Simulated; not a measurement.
# ZrSeS: further runs on a relaxed guess

Aim: for this structure of ZrSeS, compute bands, density of states and charges, tighten the relaxation, test it by its phonons and get the carriers' masses.

Method: DFT PBE, scalar-relativistic, plane waves, PAW.

1 further run of the same task is left out (it didn't finish).

### 1 The system as given

It takes space group P3m1 (No. 156, trigonal). Conventional cell: a = 3.742 Å, b = 3.742 Å, c = 29.786 Å, α = 90.00°, β = 90.00°, γ = 120.00°. Zr (site symmetry 3m) is surrounded by 3 S at 2.57 Å and 3 Se at 2.71 Å. Around Se (site symmetry 3m) lie 3 Zr at 2.71 Å. S (site symmetry 3m) is surrounded by 3 Zr at 2.57 Å.

As a file:

```
Zr Se S
1.0
     3.74203    0.00000    0.00000
    -1.87102    3.24069    0.00000
     0.00000    0.00000   29.78557
Zr Se S
1 1 1
Direct
  0.00000 0.00000 0.28155
  0.33333 0.66667 0.33656
  0.66667 0.33333 0.23498
```

It is the end of an earlier relaxation with the same method, from a generated guess; it needn't be the stable form of this composition. At a tolerance of 0.02 Å it has layer group p3m1 (No. 69); it has 4.04 Å²/atom, an uncorrected energy of -1.46 eV/atom over the elements.

It is a sheet, periodic along a and b, with vacuum along c; volumes and pressures of the box carry no meaning, and space groups named for it are those of the box.

### 2 Bands, states and charges

The input, input.yaml:

```yaml
crystal:
  lattice:
    - [3.7420321648, 0.0, 0.0]
    - [-1.8710160824, 3.2406949165, 0.0]
    - [0.0, 0.0, 29.7855742]
  atoms:
    - { symbol: Zr, position: [0.0, 0.0, 0.2815549478] }
    - { symbol: Se, position: [0.3333333333, 0.6666666667, 0.3365646128] }
    - { symbol: S, position: [0.6666666667, 0.3333333333, 0.2349779754] }
  periodic: [true, true, false]
basis:
  ecutwfc: 420
kpoints:
  mp_grid: { grid: [9, 9, 1] }
  band_path:
    path:
      - [0.0, 0.0, 0.0]
      - [0.5, 0.0, 0.0]
      - [0.33333333, 0.33333333, 0.0]
      - [0.0, 0.0, 0.0]
    npoints: 14
hamiltonian:
  xc: pbe
scf:
  occupations: { method: gaussian, width: 0.02 }
  n_extra_bands: 7
output:
  forces: true
  stress: true
  eigenvalues: true
  populations: true
  dos: { projected: true, de: 0.02, nscf_kmesh: { grid: [14, 14, 1] } }
  bader: true
```

On the command line:

```bash
dft run input.yaml --threads 1 --pin off --max-ram 2048MiB --backend cpu --events-out ev --progress --plain --runs-dir out
```

Output:

```text
Warning: RAYON_NUM_THREADS=1 ignored (pool sized by the plan → 1); use --threads N
scf.n_extra_bands = 7 over 17 filled bands (N_el = 34.0): the run solves 24 bands
Engine: dft, aarch64-unknown-linux-gnu
Pseudopotentials: kind: paw
Pseudopotential: Zr, paw, valence charge 12, recommended cutoff 420 eV (normal), Zr.paw
Pseudopotential: Se, paw, valence charge 16, recommended cutoff 420 eV (normal), Se.paw
Pseudopotential: S, paw, valence charge 6, recommended cutoff 420 eV (normal), S.paw
Functional definition: PBE
  parameter kappa = 0.804
  parameter beta = 0.06672455060314922
  exchange = pbe_x(kappa = kappa, mu = beta*pi^2/3)
  correlation = pbe_c(beta = beta)
Crystal: 3 atoms, lattice volume = 361.203 Å³
Basis set: ecut = 420 eV, 7119 PW (Γ), exchange–correlation on 54×54×400 points (8 copies of the dense FFT grid, shifted against one another)
Bands: 24, of which v1, the nominal top of the filled ones, is band 17 counted from 1 (16 counted from 0)
Symmetry: 6 space group operations
Space group: P3m1 (ITA 156), of the structure as read, at distance tolerance 7.1e-5 Å
k-points: 12 of 81 (time reversal used)
Non-local potential: Zr, projectors of the file, l = 0: 3, l = 1: 2, l = 2: 2, l = 3: 2
Non-local potential: Se, projectors of the file, l = 0: 2, l = 1: 2, l = 2: 3, l = 3: 1
Non-local potential: S, projectors of the file, l = 0: 2, l = 1: 2, l = 2: 2
PAW form: soft (Blöchl's): semilocal exchange-correlation on the pseudo side does not see the compensation charge
PAW one-centre angular grid: Zr, 590 points (default); XC on 64 Gauss nodes
PAW one-centre angular grid: Se, 590 points (default); XC on 64 Gauss nodes
PAW one-centre angular grid: S, 110 points (default); XC on 64 Gauss nodes
Initial density: superposition of atomic densities (neutral atoms: chi_scale 0, normalization atom), corrected by the library's trained network
Initial wavefunctions: pseudopotential atomic-orbital guess
Functional: x = pbe(κ = 0.804, μ = 0.2195149727645171), c = pbe(β = 0.06672455060314922)
SCF iter   1: F=—  HF=-10559.359369 eV  |F-HF|=—  |Δ(HF+E_count)|=         —  Δρ=8.97e-4  dr2=1.69e-2  ethr=1.77e-3  ⟨swp⟩=12.6  Hψ=2121  notcnv=0  defer=2
preconditioner: auto → none  [insulator: Δε(μ)=0.769 eV  Ē_g=8.937 eV  σ=0.020 eV  W_gap=1.00  n_scr=16 (ndim 8)  ℏωp=7.8 eV  f_vac=0.773  D(μ)=0.00/eV (n_scr^D=0)  ε∞_Penn≈1.8]
SCF iter   2: F=—  HF=-10559.378941 eV  |F-HF|=—  |Δ(HF+E_count)|=   1.96e-2  Δρ=2.16e-3  dr2=2.04e-1  ethr=4.96e-5  ⟨swp⟩=4.8  Hψ=816  notcnv=0  defer=22
SCF iter   3: F=—  HF=-10559.358173 eV  |F-HF|=—  |Δ(HF+E_count)|=   2.08e-2  Δρ=3.39e-4  dr2=1.13e-3  ethr=4.96e-5  ⟨swp⟩=4.3  Hψ=564  notcnv=0  defer=22
SCF iter   4: F=—  HF=-10559.358484 eV  |F-HF|=—  |Δ(HF+E_count)|=   3.11e-4  Δρ=1.91e-4  dr2=2.36e-4  ethr=3.33e-6  ⟨swp⟩=2.8  Hψ=507  notcnv=0  defer=22
SCF iter   5: F=—  HF=-10559.358741 eV  |F-HF|=—  |Δ(HF+E_count)|=   2.57e-4  Δρ=9.49e-5  dr2=9.51e-5  ethr=6.95e-7  ⟨swp⟩=3.1  Hψ=523  notcnv=0  defer=22
SCF iter   6: F=—  HF=-10559.358788 eV  |F-HF|=—  |Δ(HF+E_count)|=   4.65e-5  Δρ=3.16e-5  dr2=4.80e-6  ethr=2.80e-7  ⟨swp⟩=2.2  Hψ=388  notcnv=0  defer=22
SCF iter   7: F=—  HF=-10559.358807 eV  |F-HF|=—  |Δ(HF+E_count)|=   1.87e-5  Δρ=6.15e-6  dr2=1.82e-7  ethr=1.41e-8  ⟨swp⟩=4.0  Hψ=610  notcnv=0  defer=22
SCF iter   8: F=-10559.358807 eV  HF=-10559.358807 eV  |F-HF|=4.26e-9  |Δ(HF+E_count)|=   2.73e-7  Δρ=1.25e-6  dr2=3.81e-9  ethr=2.94e-10  ⟨swp⟩=19.5  Hψ=1840  notcnv=0
SCF 1 converged in 8 iterations: F = -10559.358807 eV  dr2 = 3.81e-9
NSCF: frozen V_eff on 43 k-points
NSCF: frozen V_eff on 24 k-points
SCF converged after 8 iterations
Free energy (F): -10559.358807 eV
Harris-Foulkes:  -10559.358807 eV  (|F-HF|=4.26e-9)
Internal energy: -10559.358807 eV  (E = F + TS)
E sigma→0 (E₀):  -10559.358807 eV
Fermi energy:    -5.490533 eV
--- Per-component energies (eV) ---
  E_band       = -1004.025059
  E_kinetic    = 557.379956
  E_local      = -55128.903224  (includes V_loc(G=0)·N_el)
  E_nonlocal   = -489.751939
  E_hartree    = 27149.598239
  E_xc         = -363.551726
  E_vxc        = -377.128020  (∫ρ·V_xc dr)
  E_paw        = -5464.562213  (= ΣΔE_a)
  E_vpaw       = 135.183285  (= ΣTr[D̂ρ^β])
  E_aug_tail   = -0.000569  (compensation charges beyond the density's cutoff)
  E_ewald      = 23180.432670
  E_smearing   = -0.000000  (= −TS)
  E_closure    = 0.000000  (closes the sum)
  Σ components = -10559.358807   (vs F -10559.358807, Δ=0.00e0)
--- Forces (eV/Å), atoms counted from 1 ---
  atom   1  Zr     0.00000000     0.00000000     0.00273330
  atom   2  Se     0.00000000    -0.00000000    -0.00143124
  atom   3  S      0.00000000     0.00000000    -0.00128857
  max |Σ_I F_I| component: 1.35e-5 eV/Å
--- 2D stress c σ (N/m, compression-positive) ---
       -0.004347       0.000000       0.000000
        0.000000      -0.004347       0.000000
        0.000000       0.000000       0.000000
  P = ½ c Tr σ = -0.0043 N/m
--- Band table (eV; the first three rows and the last of 12) ---
  k-point 0: bands = ["-55.1777", "-52.3982", "-52.3982", "-52.3900", "-52.3900", "-52.3847", "-33.2202", "-33.0997", "-33.0997", "-18.6536", "-17.6553", "-9.8621", "-8.7064", "-8.7064", "-6.9785", "-5.8691", "-5.8691", "-4.6073", "-4.6073", "-3.8046", "-1.1435 (-1.1435°)", "-1.1435 (-1.1435°)", "-1.0467", "-0.3763"]
  k-point 1: bands = ["-55.1761", "-52.3981", "-52.3981", "-52.3900", "-52.3900", "-52.3847", "-33.2147", "-33.1248", "-33.1051", "-18.5413", "-17.6601", "-9.7158", "-8.9530", "-8.6468", "-6.8421", "-6.5940", "-6.2260", "-4.5326", "-4.1886", "-3.5843", "-1.7233 (-1.7233°)", "-1.2249 (-1.2249°)", "-0.6511", "-0.1517"]
  k-point 2: bands = ["-55.1721", "-52.3979", "-52.3979", "-52.3900", "-52.3900", "-52.3846", "-33.2020", "-33.1864", "-33.1187", "-18.2502", "-17.6653", "-9.4482", "-9.2008", "-8.5323", "-8.0017", "-6.6800", "-6.5584", "-4.7295", "-3.5994", "-3.2491", "-1.9495", "-1.2645 (-1.2645°)", "0.0936", "0.4120"]
  k-point 11: bands = ["-55.1625", "-52.3977", "-52.3970", "-52.3902", "-52.3897", "-52.3843", "-33.2488", "-33.2397", "-33.1663", "-17.6659", "-17.4616", "-9.5059", "-9.2634", "-9.1509", "-8.0268", "-7.8230", "-7.7568", "-3.8981", "-3.3837", "-3.1053", "-1.3090", "-1.0124", "1.8835", "2.2217"]
  ° read free of the cell's end (the report's vacuum.weakly_bound_levels)
--- Löwdin populations: 3 sites ---
  site symbol       q [e]
     0     Zr     11.2131
     1     Se     16.2985
     2      S      6.3538
  spilling = 0.003959 (of n_electrons = 34.000000)
--- Bader charges: 3 sites ---
  site symbol  charge [e]  shift [e]
     0     Zr      2.0005     0.0010
     1     Se     -0.9331     0.0004
     2      S     -1.0674     0.0006
  estimated error of the sums over rays = 7.8e-4 e
```

It took 79 s on 1 thread of Arm Neoverse V1, shared host; peak memory 0.58 GiB.

Per atom:

```tsv
atom	Löwdin electrons	Bader charge (e)	Bader volume (Å³)
Zr1	11.21	+2.00	13.3
Se2	16.30	-0.93	34.4
S3	6.35	-1.07	31.2
```

bands.tsv at the labelled points (eV, zero at the valence-band top; the bands nearest the gap):

```tsv
point	band 14	band 15	band 16	band 17	band 18	band 19	band 20	band 21
Γ	-2.84	-1.11	0.00	0.00	1.26	1.26	2.06	4.73
M	-2.67	-2.51	-1.43	-1.01	0.74	2.82	3.11	5.00
K	-3.28	-2.16	-1.95	-1.89	1.97	2.49	2.76	4.56
Γ	-2.84	-1.11	0.00	0.00	1.26	1.26	2.06	4.73
```

Highest filled and lowest empty level along the path:

```
distance (1/Å)  highest filled (eV)  lowest empty (eV)
          0.00                 0.00               1.26
          0.28                -0.50               1.30
          0.55                -0.86               0.99
          0.83                -1.02               0.77
          1.05                -1.12               0.83
          1.21                -1.46               1.30
          1.37                -1.64               1.76
          1.53                -1.89               1.97
          1.85                -1.27               1.74
          2.17                -0.67               1.58
          2.49                -0.25               1.41
```

States per cell in windows of 1 eV, from dos.tsv and pdos.tsv (zero at the valence-band top):

```csv
from,to,total,Zr 4d,Se 4p,S 3p
-4,-3,3.41,0.73,0.91,1.48
-3,-2,3.92,1.06,1.03,1.69
-2,-1,2.77,0.35,1.59,0.71
-1,0,1.31,0.13,0.75,0.39
0,1,0.30,0.22,0.02,0.04
1,2,2.02,1.56,0.19,0.18
2,3,3.20,2.50,0.35,0.24
3,4,0.63,0.49,0.05,0.04
4,5,2.87,1.54,0.43,0.48
```

The solved bands begin to run out at 5.5 eV, so nothing above is shown.

Below -4 eV lie 23 or so more states.

### 3 A stricter relaxation, on the response runs' mesh and smearing

The input, input.yaml:

```yaml
crystal:
  lattice:
    - [3.7420321648, 0.0, 0.0]
    - [-1.8710160824, 3.2406949165, 0.0]
    - [0.0, 0.0, 29.7855742]
  atoms:
    - { symbol: Zr, position: [0.0, 0.0, 0.2815549478] }
    - { symbol: Se, position: [0.3333333333, 0.6666666667, 0.3365646128] }
    - { symbol: S, position: [0.6666666667, 0.3333333333, 0.2349779754] }
  periodic: [true, true, false]
basis:
  ecutwfc: 420
kpoints:
  mp_grid: { grid: [9, 9, 1] }
hamiltonian:
  xc: pbe
scf:
  occupations: { method: fixed }
output:
  forces: true
  stress: true
  eigenvalues: true
  write_density: true
  write_potential: true
  elf: true
  volumetric_format: npy
relax:
  adjacent_minimum: "off"
  f_tol: 0.001
  max_steps: 60
  cell: { stress_2d_tol: 0.005 }
```

On the command line:

```bash
dft run input.yaml --threads 1 --pin off --max-ram 2048MiB --backend cpu --events-out ev --progress --plain --runs-dir out
```

Output, shortened:

```text
Warning: RAYON_NUM_THREADS=1 ignored (pool sized by the plan → 1); use --threads N
[...]
[... 5 set-up lines as earlier in the session ...]
[...]
Crystal: 3 atoms, lattice volume = 361.203 Å³
Basis set: ecut = 420 eV, 7119 PW (Γ), exchange–correlation on 54×54×400 points (8 copies of the dense FFT grid, shifted against one another)
Bands: 21, of which v1, the nominal top of the filled ones, is band 17 counted from 1 (16 counted from 0)
[... 2 set-up lines as earlier in the session ...]
k-points: 12 of 81 (time reversal used)
[...]
--- 2D stress c σ (N/m, compression-positive) ---
       -0.000627       0.000000      -0.000000
        0.000000      -0.000627      -0.000000
       -0.000000      -0.000000      -0.000000
  P = ½ c Tr σ = -0.0006 N/m
--- Band table (eV; the first three rows and the last of 12) ---
[... band rows left out ...]
[...]
--- Relaxed structure (3 steps of the walk, 3 accepted, 1 SCFs on fresh bases) ---
  F+E_penalty+E_count = -10559.35880759 eV   max|allowed force component| = 4.019e-4 eV/Å   (the final SCF, on the basis selected at the relaxed cell)
  cell:  # Å, volume = 361.1624 Å³
    - [3.741820671880643, 0.0, -1.1411059113007917e-84]
    - [-1.8709103359403214, 3.240511758254393, -1.2750091559420397e-84]
    - [-9.08289755251213e-84, -1.6962759109381045e-83, 29.7855742]
  atoms:
    - { symbol: Zr, position: [4.681957884585267e-21, 4.2921331384780076e-35, 0.2815595360750474] }
    - { symbol: Se, position: [0.33333333333333337, 0.6666666666666667, 0.33656669329332434] }
    - { symbol: S, position: [0.6666666666666667, 0.33333333333333337, 0.2349713066316283] }
```

It took 53 s on 1 thread of Arm Neoverse V1, shared host; peak memory 0.51 GiB.

Relaxation path:

```tsv
step	energy from step 1 (eV/cell)	largest force component (eV/Å)	area (Å²)
1	0.0000	0.0027	12.127
2	0.0000	0.0025	12.126
3	0.0000	0.0004	12.125
4	0.0000	0.0004	12.125
```

Step 1 is the start. The plane-wave basis is chosen anew at step 4, where the geometry repeats and the energy can jump.

```tsv
	before	after
a (Å)	3.742	3.742
b (Å)	3.742	3.742
γ (°)	120.0	120.0
area (Å²/atom)	4.04	4.04
thickness between outermost nuclei (Å)	3.03	3.03
shortest distance (Å)	2.568	2.568
layer group	p3m1 (No. 69)	p3m1 (No. 69)
```

Density in a lattice plane of the grid's cell (edges 3.74 and 29.79 Å, at 0.000 of the third edge), which holds Zr.

Values in e/Å³, 12 rows by 6 columns:
```
0.00 0.00 0.00 0.00 0.00 0.00
0.00 0.00 0.00 0.00 0.00 0.00
0.00 0.00 0.00 0.00 0.00 0.00
0.00 0.00 0.00 0.00 0.00 0.00
0.00 0.00 0.00 0.00 0.00 0.00
0.00 0.00 0.00 0.00 0.00 0.00
0.00 0.00 0.00 0.00 0.00 0.00
0.08 0.13 0.28 0.41 0.28 0.13
0.74 0.34 0.27 0.34 0.27 0.34
0.00 0.00 0.00 0.00 0.00 0.00
0.00 0.00 0.00 0.00 0.00 0.00
0.00 0.00 0.00 0.00 0.00 0.00
```
Columns run along the first of these edges and rows up along the second, over one cell in 6 and 12 even steps from the bottom left corner. Atoms in the plane (fractional): Zr at (0.00, 0.28).

ELF in the same plane.

Ten even steps from '0' (0.00) to '9' (0.76):
```
000000
000000
000000
000000
000000
000000
000000
000000
000000
000000
000000
001210
038983
982628
526962
005750
000000
000000
000000
000000
```
Columns run along the first of these edges and rows up along the second, over one cell in 6 and 20 even steps from the bottom left corner. Atoms in the plane (fractional): Zr at (0.00, 0.28).

Both are smooth fields of the valence electrons: close to the nuclei they are not physical.

Maxima of ELF outside the ion cores: 0.91 beside S, off the lines to its neighbours, 0.8 Å from S; 0.87 beside Se, off the lines to its neighbours, 1.0 Å from Se.

### 4 Changing settings: xc rpbe, dr2_threshold 1.0e-06, ecutwfc left out

The input, input.yaml:

```yaml
crystal:
  lattice:
    - [3.7418206719, 0.0, 0.0]
    - [-1.8709103359, 3.2405117583, 0.0]
    - [0.0, 0.0, 29.7855742]
  atoms:
    - { symbol: Zr, position: [0.0, 0.0, 0.2815595361] }
    - { symbol: Se, position: [0.3333333333, 0.6666666667, 0.3365666933] }
    - { symbol: S, position: [0.6666666667, 0.3333333333, 0.2349713066] }
  periodic: [true, true, false]
kpoints:
  mp_grid: { grid: [9, 9, 1] }
hamiltonian:
  xc: rpbe
scf:
  occupations: { method: fixed }
  convergence: { dr2_threshold: 1.0e-06 }
output:
  forces: true
  eigenvalues: true
  stress: true
```

On the command line:

```bash
dft run input.yaml --threads 1 --pin off --max-ram 2048MiB --backend cpu --events-out ev --progress --plain --runs-dir out
```

Output, shortened:

```text
Warning: scf.convergence.dr2_threshold = 1e-6 eV is looser than this run's default, which is 1e-7 eV or tighter. The error in the forces grows as the threshold's square root, so leave the key out unless less accurate forces are enough
Warning: output.stress: scf.convergence.dr2_threshold = 1e-6 eV is looser than the 3e-10 eV advised for a printed stress (1e-10 eV for each atom of the cell: 3). What an SCF threshold leaves in a stress goes as its square root, and in the free energy as the threshold itself, and one [...]
Warning: RAYON_NUM_THREADS=1 ignored (pool sized by the plan → 1); use --threads N
[...]
[... 4 set-up lines as earlier in the session ...]
Functional definition: RPBE
[...]
Crystal: 3 atoms, lattice volume = 361.162 Å³
Basis set: ecut = 420 eV, 7119 PW (Γ), exchange–correlation on 54×54×400 points (8 copies of the dense FFT grid, shifted against one another)
Bands: 21, of which v1, the nominal top of the filled ones, is band 17 counted from 1 (16 counted from 0)
[... 2 set-up lines as earlier in the session ...]
k-points: 12 of 81 (time reversal used)
[...]
SCF iter   1: F=—  HF=-10575.777646 eV  |F-HF|=—  |Δ(HF+E_count)|=         —  Δρ=1.10e-3  dr2=1.55e-2  ethr=1.77e-3  ⟨swp⟩=6.6  Hψ=1312  notcnv=0  defer=24
[...]
SCF iter   7: F=-10575.777262 eV  HF=-10575.777262 eV  |F-HF|=3.62e-8  |Δ(HF+E_count)|=   8.46e-7  Δρ=4.84e-6  dr2=2.38e-7  ethr=2.94e-9  ⟨swp⟩=17.6  Hψ=1890  notcnv=0
[...]
SCF converged after 7 iterations
Free energy (F): -10575.777262 eV
[...]
E sigma→0 (E₀):  -10575.777262 eV
Fermi energy:    -5.802077 eV
[...]
--- Forces (eV/Å), atoms counted from 1 ---
  atom   1  Zr     0.00000000     0.00000000     0.00208817
  atom   2  Se     0.00000000    -0.00000000     0.17951137
  atom   3  S      0.00000000     0.00000000    -0.18151865
[...]
--- 2D stress c σ (N/m, compression-positive) ---
        1.223418       0.000000       0.000000
        0.000000       1.223418       0.000000
        0.000000       0.000000       0.000000
  P = ½ c Tr σ = 1.2234 N/m
--- Band table (eV; the first three rows and the last of 12) ---
[... band rows left out ...]
[...]
```

Run time: 10 s. Hardware: 1 thread of Arm Neoverse V1, shared host; peak memory 0.48 GiB.

```tsv
run	ending	energy change	gap (eV)	force (eV/Å)	cycles	time
step 3	converged	-	0.76	0.00	28	53 s
variant	converged	not comparable	0.80	0.18	7	10 s
```

Total energies don't compare across a change of functional; the gap on the mesh goes from 0.76 to 0.80 eV and the largest force goes from 0.00 to 0.18 eV/Å.

(Continued in part 2 of 2.)
